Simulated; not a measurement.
# Lutetium, beta-Sn type under PBEsol: ground state and equation of state, part 2 of 2

Aim: take lutetium in the beta-Sn type structure, relax it, solve it on a dense k-mesh, then scale the cell to 7 volumes from 88 to 112 % of the relaxed one and try a fit of the equation of state. Spin polarisation is left out. The k-meshes are 11×11×7 for the relaxation; 20×20×10 for the dense run; 14×14×7 for the volumes.

DFT, PBEsol, plane waves (420 eV) with PAW, scalar-relativistic. Earlier steps stand in the parts before.

### 4 Equation of state: 88 %

File input.yaml:

```yaml
crystal:
  lattice:
    - [-2.2216552063, 1.8194439904, 1.6249781867]
    - [1.8194439904, -2.2216552063, 1.6249781867]
    - [3.98353944, 3.98353944, -2.3616287654]
  atoms:
    - { symbol: Lu, position: [0.9583721759, 0.0416278241, 0.0] }
    - { symbol: Lu, position: [0.7916278241, 0.2083721759, 0.5] }
hamiltonian:
  xc: pbesol
  pseudopotentials:
    kind: paw
    paw:
      Lu: "pseudopotentials/Lu.paw"
basis:
  ecutwfc: 420
  fft_grid_basis: typed
kpoints:
  mp_grid: { grid: [14, 14, 7], shift: [0, 0, 0] }
magnetization:
  spin_polarized: false
scf:
  occupations: { method: fermi_dirac, width: 0.1 }
  lower_state_search: "off"
output:
  stress: true
  write_density: true
  write_potential: true
  elf: true
  volumetric_format: npy
```

Launch:

```sh
> dft run input.yaml --threads 2 --pin off --max-ram 5120MiB --backend cpu --events-out ev --progress --plain --runs-dir out
```

What it wrote (excerpt; [...] marks lines left out):

```text
Warning: <dir> the record states the generating functional pbe (its physics header spells it `PBE`), which answers neither for hamiltonian.xc's functional nor for the pbesol family's — results may be inconsistent (PPs are generated against a specific XC)
Warning: RAYON_NUM_THREADS=2 ignored (pool sized by the plan → 2); use --threads N
band count auto-derived: 31 (N_el = 50.0; filled up to band 25; 30 by the electrons, moments and atoms)
[...]
Pseudopotentials: kind: paw
Pseudopotential: Lu, paw, valence charge 25, recommended cutoff 420 eV (normal), <dir>
Functional definition: PBEsol
[...]
Crystal: 2 atoms, lattice volume = 48.479 Å³
Basis set: ecut = 420 eV, 965 PW (Γ)
Bands: 31, of which v1, the nominal top of the filled ones, is band 25 counted from 1 (24 counted from 0)
Symmetry: 4 space group operations
Space group: C2/c (ITA 15), of the structure as read, at distance tolerance 3.6e-5 Å
k-points: 372 of 1372
[...]
SCF iter   1: F=—  HF=-29222.882543 eV  |F-HF|=—  |Δ(HF+E_count)|=         —  Δρ=4.60e-3  dr2=1.11e-2  ethr=1.77e-3  ⟨swp⟩=5.6  Hψ=53070  notcnv=0
[...]
SCF iter   9: F=-29222.872843 eV  HF=-29222.872843 eV  |F-HF|=9.75e-10  |Δ(HF+E_count)|=   4.15e-8  Δρ=1.00e-6  dr2=2.38e-10  ethr=4.12e-11  ⟨swp⟩=13.0  Hψ=116085  notcnv=0
[...]
SCF converged after 9 iterations
Free energy (F): -29222.872843 eV
[...]
E sigma→0 (E₀):  -29222.827001 eV
Entropy (-TS):   -0.091684 eV (-45.842 meV/atom)
Fermi energy:    16.642274 eV
[...]
--- Stress (GPa, compression-positive) ---
        7.824686       0.070140       0.004623
        0.070140       7.824686       0.004623
        0.004623       0.004623       7.773759
  P = ⅓ Tr σ = 7.8077 GPa (78.077 kbar)
--- Band table (eV; the first three rows and the last of 372) ---
[...]
```

Run time: 31 s. Hardware: 2 threads of AMD EPYC 7R43 (Zen 3), shared host; peak memory 0.71 GiB.

### 5 Equation of state: 92 %

Changes to input.yaml since step 4:

```diff
@@ -2,5 +2,5 @@
   lattice:
-    - [-2.2216552063, 1.8194439904, 1.6249781867]
-    - [1.8194439904, -2.2216552063, 1.6249781867]
-    - [3.98353944, 3.98353944, -2.3616287654]
+    - [-2.2548191286, 1.846603875, 1.6492351687]
+    - [1.846603875, -2.2548191286, 1.6492351687]
+    - [4.0430040194, 4.0430040194, -2.3968821533]
   atoms:
@@ -26,5 +26 @@
   stress: true
-  write_density: true
-  write_potential: true
-  elf: true
-  volumetric_format: npy
```

Launch:

```sh
> dft run input.yaml --threads 2 --pin off --max-ram 5120MiB --backend cpu --events-out ev --progress --plain --runs-dir out
```

What it wrote (excerpt; [...] marks lines left out):

```text
Warning: <dir> the record states the generating functional pbe (its physics header spells it `PBE`), which answers neither for hamiltonian.xc's functional nor for the pbesol family's — results may be inconsistent (PPs are generated against a specific XC)
Warning: RAYON_NUM_THREADS=2 ignored (pool sized by the plan → 2); use --threads N
band count auto-derived: 31 (N_el = 50.0; filled up to band 25; 30 by the electrons, moments and atoms)
[...]
[... 3 set-up lines as earlier in the session ...]
[...]
Crystal: 2 atoms, lattice volume = 50.682 Å³
Basis set: ecut = 420 eV, 977 PW (Γ)
Bands: 31, of which v1, the nominal top of the filled ones, is band 25 counted from 1 (24 counted from 0)
[... 1 set-up line as earlier in the session ...]
Space group: C2/c (ITA 15), of the structure as read, at distance tolerance 3.7e-5 Å
k-points: 372 of 1372
[...]
SCF iter   1: F=—  HF=-29222.968899 eV  |F-HF|=—  |Δ(HF+E_count)|=         —  Δρ=3.80e-3  dr2=7.64e-3  ethr=1.77e-3  ⟨swp⟩=5.4  Hψ=51019  notcnv=0
[...]
SCF iter   7: F=-29222.958628 eV  HF=-29222.958628 eV  |F-HF|=8.29e-9  |Δ(HF+E_count)|=   1.33e-6  Δρ=6.22e-6  dr2=1.75e-8  ethr=2.00e-10  ⟨swp⟩=6.2  Hψ=82301  notcnv=0
[...]
SCF converged after 7 iterations
Free energy (F): -29222.958628 eV
[...]
E sigma→0 (E₀):  -29222.911526 eV
Entropy (-TS):   -0.094202 eV (-47.101 meV/atom)
Fermi energy:    15.848679 eV
[...]
--- Stress (GPa, compression-positive) ---
        4.750801       0.004167      -0.010497
        0.004167       4.750801      -0.010497
       -0.010497      -0.010497       4.756069
  P = ⅓ Tr σ = 4.7526 GPa (47.526 kbar)
```

Wall time 17 s (2 threads of AMD EPYC 7R43 (Zen 3), shared host); peak memory 0.7 GiB.

### 6 Equation of state: 96 %

Changes to input.yaml since step 5:

```diff
@@ -2,5 +2,5 @@
   lattice:
-    - [-2.2548191286, 1.846603875, 1.6492351687]
-    - [1.846603875, -2.2548191286, 1.6492351687]
-    - [4.0430040194, 4.0430040194, -2.3968821533]
+    - [-2.287035183, 1.8729874949, 1.6727988547]
+    - [1.8729874949, -2.287035183, 1.6727988547]
+    - [4.1007690241, 4.1007690241, -2.4311279537]
   atoms:
@@ -26 +26,5 @@
   stress: true
+  write_density: true
+  write_potential: true
+  elf: true
+  volumetric_format: npy
```

Launch:

```sh
> dft run input.yaml --threads 2 --pin off --max-ram 5120MiB --backend cpu --events-out ev --progress --plain --runs-dir out
```

What it wrote (excerpt; [...] marks lines left out):

```text
Warning: <dir> the record states the generating functional pbe (its physics header spells it `PBE`), which answers neither for hamiltonian.xc's functional nor for the pbesol family's — results may be inconsistent (PPs are generated against a specific XC)
Warning: RAYON_NUM_THREADS=2 ignored (pool sized by the plan → 2); use --threads N
band count auto-derived: 31 (N_el = 50.0; filled up to band 25; 30 by the electrons, moments and atoms)
[...]
[... 3 set-up lines as earlier in the session ...]
[...]
Crystal: 2 atoms, lattice volume = 52.886 Å³
Basis set: ecut = 420 eV, 1085 PW (Γ)
Bands: 31, of which v1, the nominal top of the filled ones, is band 25 counted from 1 (24 counted from 0)
[... 2 set-up lines as earlier in the session ...]
k-points: 372 of 1372
[...]
SCF iter   1: F=—  HF=-29223.015248 eV  |F-HF|=—  |Δ(HF+E_count)|=         —  Δρ=3.06e-3  dr2=4.78e-3  ethr=1.77e-3  ⟨swp⟩=5.2  Hψ=49986  notcnv=0
[...]
SCF iter   8: F=-29223.005766 eV  HF=-29223.005766 eV  |F-HF|=4.75e-8  |Δ(HF+E_count)|=   3.95e-8  Δρ=3.22e-6  dr2=3.30e-9  ethr=4.24e-11  ⟨swp⟩=11.7  Hψ=108381  notcnv=0
[...]
SCF converged after 8 iterations
Free energy (F): -29223.005766 eV
[...]
E sigma→0 (E₀):  -29222.957123 eV
Entropy (-TS):   -0.097286 eV (-48.643 meV/atom)
Fermi energy:    15.119742 eV
[...]
--- Stress (GPa, compression-positive) ---
        2.172662      -0.008320      -0.012484
       -0.008320       2.172662      -0.012484
       -0.012484      -0.012484       2.185516
  P = ⅓ Tr σ = 2.1769 GPa (21.769 kbar)
--- Band table (eV; the first three rows and the last of 372) ---
[...]
```

It took 27 s on 2 threads of AMD EPYC 7R43 (Zen 3), shared host; peak memory 0.7 GiB.

### 7 Equation of state: 100 %

Changes to input.yaml since step 6:

```diff
@@ -2,5 +2,5 @@
   lattice:
-    - [-2.287035183, 1.8729874949, 1.6727988547]
-    - [1.8729874949, -2.287035183, 1.6727988547]
-    - [4.1007690241, 4.1007690241, -2.4311279537]
+    - [-2.3183683256, 1.8986480466, 1.6957167554]
+    - [1.8986480466, -2.3183683256, 1.6957167554]
+    - [4.1569509236, 4.1569509236, -2.4644352152]
   atoms:
```

Launch:

```sh
> dft run input.yaml --threads 2 --pin off --max-ram 5120MiB --backend cpu --events-out ev --progress --plain --runs-dir out
```

What it wrote (excerpt; [...] marks lines left out):

```text
Warning: <dir> the record states the generating functional pbe (its physics header spells it `PBE`), which answers neither for hamiltonian.xc's functional nor for the pbesol family's — results may be inconsistent (PPs are generated against a specific XC)
Warning: RAYON_NUM_THREADS=2 ignored (pool sized by the plan → 2); use --threads N
band count auto-derived: 31 (N_el = 50.0; filled up to band 25; 30 by the electrons, moments and atoms)
[...]
[... 3 set-up lines as earlier in the session ...]
[...]
Crystal: 2 atoms, lattice volume = 55.090 Å³
Basis set: ecut = 420 eV, 1085 PW (Γ)
Bands: 31, of which v1, the nominal top of the filled ones, is band 25 counted from 1 (24 counted from 0)
[... 2 set-up lines as earlier in the session ...]
k-points: 372 of 1372
[...]
SCF iter   1: F=—  HF=-29223.028954 eV  |F-HF|=—  |Δ(HF+E_count)|=         —  Δρ=2.51e-3  dr2=2.96e-3  ethr=1.77e-3  ⟨swp⟩=5.2  Hψ=49463  notcnv=0
[...]
SCF iter   9: F=-29223.020392 eV  HF=-29223.020392 eV  |F-HF|=2.92e-8  |Δ(HF+E_count)|=   2.04e-8  Δρ=1.14e-6  dr2=3.20e-10  ethr=3.55e-12  ⟨swp⟩=10.8  Hψ=99342  notcnv=0
[...]
SCF converged after 9 iterations
Free energy (F): -29223.020392 eV
[...]
E sigma→0 (E₀):  -29222.969936 eV
Entropy (-TS):   -0.100911 eV (-50.455 meV/atom)
Fermi energy:    14.447195 eV
[...]
--- Stress (GPa, compression-positive) ---
        0.013209       0.006266      -0.007877
        0.006266       0.013209      -0.007877
       -0.007877      -0.007877       0.009488
  P = ⅓ Tr σ = 0.0120 GPa (0.120 kbar)
--- Band table (eV; the first three rows and the last of 372) ---
[...]
```

It took 33 s on 2 threads of AMD EPYC 7R43 (Zen 3), shared host; peak memory 0.72 GiB.

### 8 Equation of state: 104 %

Changes to input.yaml since step 7:

```diff
@@ -2,5 +2,5 @@
   lattice:
-    - [-2.3183683256, 1.8986480466, 1.6957167554]
-    - [1.8986480466, -2.3183683256, 1.6957167554]
-    - [4.1569509236, 4.1569509236, -2.4644352152]
+    - [-2.3488766706, 1.9236331229, 1.7180313769]
+    - [1.9236331229, -2.3488766706, 1.7180313769]
+    - [4.2116539195, 4.2116539195, -2.4968657134]
   atoms:
@@ -26,5 +26 @@
   stress: true
-  write_density: true
-  write_potential: true
-  elf: true
-  volumetric_format: npy
```

Launch:

```sh
> dft run input.yaml --threads 2 --pin off --max-ram 5120MiB --backend cpu --events-out ev --progress --plain --runs-dir out
```

What it wrote (excerpt; [...] marks lines left out):

```text
Warning: <dir> the record states the generating functional pbe (its physics header spells it `PBE`), which answers neither for hamiltonian.xc's functional nor for the pbesol family's — results may be inconsistent (PPs are generated against a specific XC)
Warning: RAYON_NUM_THREADS=2 ignored (pool sized by the plan → 2); use --threads N
band count auto-derived: 31 (N_el = 50.0; filled up to band 25; 30 by the electrons, moments and atoms)
[...]
[... 3 set-up lines as earlier in the session ...]
[...]
Crystal: 2 atoms, lattice volume = 57.293 Å³
Basis set: ecut = 420 eV, 1105 PW (Γ)
Bands: 31, of which v1, the nominal top of the filled ones, is band 25 counted from 1 (24 counted from 0)
[... 1 set-up line as earlier in the session ...]
Space group: C2/c (ITA 15), of the structure as read, at distance tolerance 3.9e-5 Å
k-points: 372 of 1372
[...]
SCF iter   1: F=—  HF=-29223.015433 eV  |F-HF|=—  |Δ(HF+E_count)|=         —  Δρ=2.13e-3  dr2=1.85e-3  ethr=1.77e-3  ⟨swp⟩=5.1  Hψ=49170  notcnv=0
[...]
SCF iter   9: F=-29223.007686 eV  HF=-29223.007686 eV  |F-HF|=2.93e-8  |Δ(HF+E_count)|=   3.40e-8  Δρ=1.05e-6  dr2=2.42e-10  ethr=4.72e-12  ⟨swp⟩=5.8  Hψ=50952  notcnv=0
[...]
SCF converged after 9 iterations
Free energy (F): -29223.007686 eV
[...]
E sigma→0 (E₀):  -29222.955232 eV
Entropy (-TS):   -0.104907 eV (-52.454 meV/atom)
Fermi energy:    13.824298 eV
[...]
--- Stress (GPa, compression-positive) ---
       -1.796025       0.032802      -0.000453
        0.032802      -1.796025      -0.000453
       -0.000453      -0.000453      -1.826411
  P = ⅓ Tr σ = -1.8062 GPa (-18.062 kbar)
```

It took 23 s on 2 threads of AMD EPYC 7R43 (Zen 3), shared host; peak memory 0.74 GiB.

### 9 Equation of state: 108 %

Changes to input.yaml since step 8:

```diff
@@ -2,5 +2,5 @@
   lattice:
-    - [-2.3488766706, 1.9236331229, 1.7180313769]
-    - [1.9236331229, -2.3488766706, 1.7180313769]
-    - [4.2116539195, 4.2116539195, -2.4968657134]
+    - [-2.3786124434, 1.9479854945, 1.7397809185]
+    - [1.9479854945, -2.3786124434, 1.7397809185]
+    - [4.2649716545, 4.2649716545, -2.5284749641]
   atoms:
@@ -26 +26,5 @@
   stress: true
+  write_density: true
+  write_potential: true
+  elf: true
+  volumetric_format: npy
```

Launch:

```sh
> dft run input.yaml --threads 2 --pin off --max-ram 5120MiB --backend cpu --events-out ev --progress --plain --runs-dir out
```

What it wrote (excerpt; [...] marks lines left out):

```text
Warning: <dir> the record states the generating functional pbe (its physics header spells it `PBE`), which answers neither for hamiltonian.xc's functional nor for the pbesol family's — results may be inconsistent (PPs are generated against a specific XC)
Warning: RAYON_NUM_THREADS=2 ignored (pool sized by the plan → 2); use --threads N
band count auto-derived: 31 (N_el = 50.0; filled up to band 25; 30 by the electrons, moments and atoms)
[...]
[... 3 set-up lines as earlier in the session ...]
[...]
Crystal: 2 atoms, lattice volume = 59.497 Å³
Basis set: ecut = 420 eV, 1141 PW (Γ)
Bands: 31, of which v1, the nominal top of the filled ones, is band 25 counted from 1 (24 counted from 0)
[... 2 set-up lines as earlier in the session ...]
k-points: 372 of 1372
[...]
SCF iter   1: F=—  HF=-29222.979281 eV  |F-HF|=—  |Δ(HF+E_count)|=         —  Δρ=1.87e-3  dr2=1.20e-3  ethr=1.77e-3  ⟨swp⟩=5.1  Hψ=49014  notcnv=0
[...]
SCF iter   9: F=-29222.972041 eV  HF=-29222.972041 eV  |F-HF|=2.72e-8  |Δ(HF+E_count)|=   3.60e-8  Δρ=1.16e-6  dr2=3.20e-10  ethr=5.76e-12  ⟨swp⟩=11.6  Hψ=104428  notcnv=0
[...]
SCF converged after 9 iterations
Free energy (F): -29222.972041 eV
[...]
E sigma→0 (E₀):  -29222.917492 eV
Entropy (-TS):   -0.109098 eV (-54.549 meV/atom)
Fermi energy:    13.245566 eV
[...]
--- Stress (GPa, compression-positive) ---
       -3.313030       0.062721       0.007692
        0.062721      -3.313030       0.007692
        0.007692       0.007692      -3.372403
  P = ⅓ Tr σ = -3.3328 GPa (-33.328 kbar)
--- Band table (eV; the first three rows and the last of 372) ---
[...]
```

It took 37 s on 2 threads of AMD EPYC 7R43 (Zen 3), shared host; peak memory 0.75 GiB.

### 10 Equation of state: 112 %

Changes to input.yaml since step 9:

```diff
@@ -2,5 +2,5 @@
   lattice:
-    - [-2.3786124434, 1.9479854945, 1.7397809185]
-    - [1.9479854945, -2.3786124434, 1.7397809185]
-    - [4.2649716545, 4.2649716545, -2.5284749641]
+    - [-2.4076227713, 1.9717437566, 1.7609998502]
+    - [1.9717437566, -2.4076227713, 1.7609998502]
+    - [4.3169886305, 4.3169886305, -2.5593130639]
   atoms:
@@ -26,5 +26 @@
   stress: true
-  write_density: true
-  write_potential: true
-  elf: true
-  volumetric_format: npy
```

Launch:

```sh
> dft run input.yaml --threads 2 --pin off --max-ram 5120MiB --backend cpu --events-out ev --progress --plain --runs-dir out
```

What it wrote (excerpt; [...] marks lines left out):

```text
Warning: <dir> the record states the generating functional pbe (its physics header spells it `PBE`), which answers neither for hamiltonian.xc's functional nor for the pbesol family's — results may be inconsistent (PPs are generated against a specific XC)
Warning: RAYON_NUM_THREADS=2 ignored (pool sized by the plan → 2); use --threads N
band count auto-derived: 31 (N_el = 50.0; filled up to band 25; 30 by the electrons, moments and atoms)
[...]
[... 3 set-up lines as earlier in the session ...]
[...]
Crystal: 2 atoms, lattice volume = 61.700 Å³
Basis set: ecut = 420 eV, 1201 PW (Γ)
Bands: 31, of which v1, the nominal top of the filled ones, is band 25 counted from 1 (24 counted from 0)
[... 1 set-up line as earlier in the session ...]
Space group: C2/c (ITA 15), of the structure as read, at distance tolerance 4.0e-5 Å
k-points: 372 of 1372
[...]
SCF iter   1: F=—  HF=-29222.923756 eV  |F-HF|=—  |Δ(HF+E_count)|=         —  Δρ=1.75e-3  dr2=1.03e-3  ethr=1.77e-3  ⟨swp⟩=5.2  Hψ=49521  notcnv=0
[...]
SCF iter   9: F=-29222.917131 eV  HF=-29222.917131 eV  |F-HF|=2.86e-9  |Δ(HF+E_count)|=   3.68e-8  Δρ=5.59e-7  dr2=6.74e-11  ethr=5.02e-12  ⟨swp⟩=5.8  Hψ=53191  notcnv=0
[...]
SCF converged after 9 iterations
Free energy (F): -29222.917131 eV
[...]
E sigma→0 (E₀):  -29222.860462 eV
Entropy (-TS):   -0.113338 eV (-56.669 meV/atom)
Fermi energy:    12.706426 eV
[...]
--- Stress (GPa, compression-positive) ---
       -4.585958       0.091984       0.015570
        0.091984      -4.585958       0.015570
        0.015570       0.015570      -4.673193
  P = ⅓ Tr σ = -4.6150 GPa (-46.150 kbar)
```

Wall time 24 s (2 threads of AMD EPYC 7R43 (Zen 3), shared host); peak memory 0.75 GiB.

### 11 The equation of state

All volumes keep the relaxed shape and fractional coordinates.

```tsv
V (Å³/atom)	E − E₀ (meV/atom)	P from the stress (GPa)	P from the fit (GPa)
24.239	71.5	7.81	7.75
25.341	29.2	4.75	4.65
26.443	6.4	2.18	2.05
27.545	0.0	0.01	-0.13
28.647	7.4	-1.81	-1.95
29.748	26.2	-3.33	-3.49
30.850	54.7	-4.62	-4.78
```

A third-order Birch-Murnaghan fit gives V₀ = 27.476 Å³/atom, B₀ = 50 GPa and B₀′ = 3.4; it misses no point by more than 0.02 meV/atom.

The fit is made to E(σ → 0), while the stress belongs to the free energy F; that is one source of the offset between the two pressures.

### 12 What came out

The summary covers parts 1 to 2.

| quantity | value |
| --- | --- |
| space group (spins left aside) | P6_3/mmc (No. 194) |
| conventional cell | a = 3.443 Å, c = 5.366 Å (c/a = 1.558) |
| volume | 27.545 Å³/atom |
| shortest distance | 3.339 Å |
| gap on the mesh | none (levels filled in part) |
| highest ELF outside the cores | 0.73, 2.33 Å from the nearest atom |
| V₀, B₀, B₀′ | 27.476 Å³/atom, 50 GPa, 3.4 |

What this shows: The relaxation shrank the cell by 11.1 % in volume. What began as beta-Sn type has relaxed into hcp. What follows belongs to that structure, not to the type named at the start. The mesh has less symmetry than the lattice, which may have let the distortion in. Levels at the Fermi energy are filled in part, as in a metal. B₀ comes out at 50 GPa; letting shape and positions relax at each volume could only lower it.
